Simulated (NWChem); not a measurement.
**Atomisation of C2H3F2**

```
C
F 1 1.3625
F 1 1.3649 2 108.29
H 1 1.1110 2 107.16 3 -114.92
C 1 1.4829 4 112.98 3 -121.96
H 5 1.0913 1 119.58 4 -91.29
H 5 1.0916 6 120.34 1 -169.66
```
Charge 0, spin multiplicity 2.

All runs are NWChem calculations. The geometry was optimised at UB3LYP/def2-SVP, a minimum by its harmonic frequencies. It is one conformer; others weren't searched.

Basis set: def2-TZVP. The atomisation energy is electronic alone: no zero-point, thermal, spin-orbit or counterpoise terms. No value is extrapolated to the basis-set limit. Free atoms are single determinants with multiplicities C 3, F 2, H 2. Correlated methods freeze the same cores in atoms and molecule, 4 orbitals in all.

B3LYP has NWChem's definition, with VWN1-RPA local correlation. The structure started from a generated list of species. The stability of the SCF solutions was not checked. Open-shell Hartree-Fock references start from PBE0 orbitals.

Question: Order these methods by the atomisation energy they give, lowest first: B3LYP, HF, PBE, MP2, PBE0.

Answer: HF (453.0 kcal/mol), MP2 (620.0 kcal/mol), B3LYP (622.7 kcal/mol), PBE0 (630.0 kcal/mol), PBE (647.3 kcal/mol)
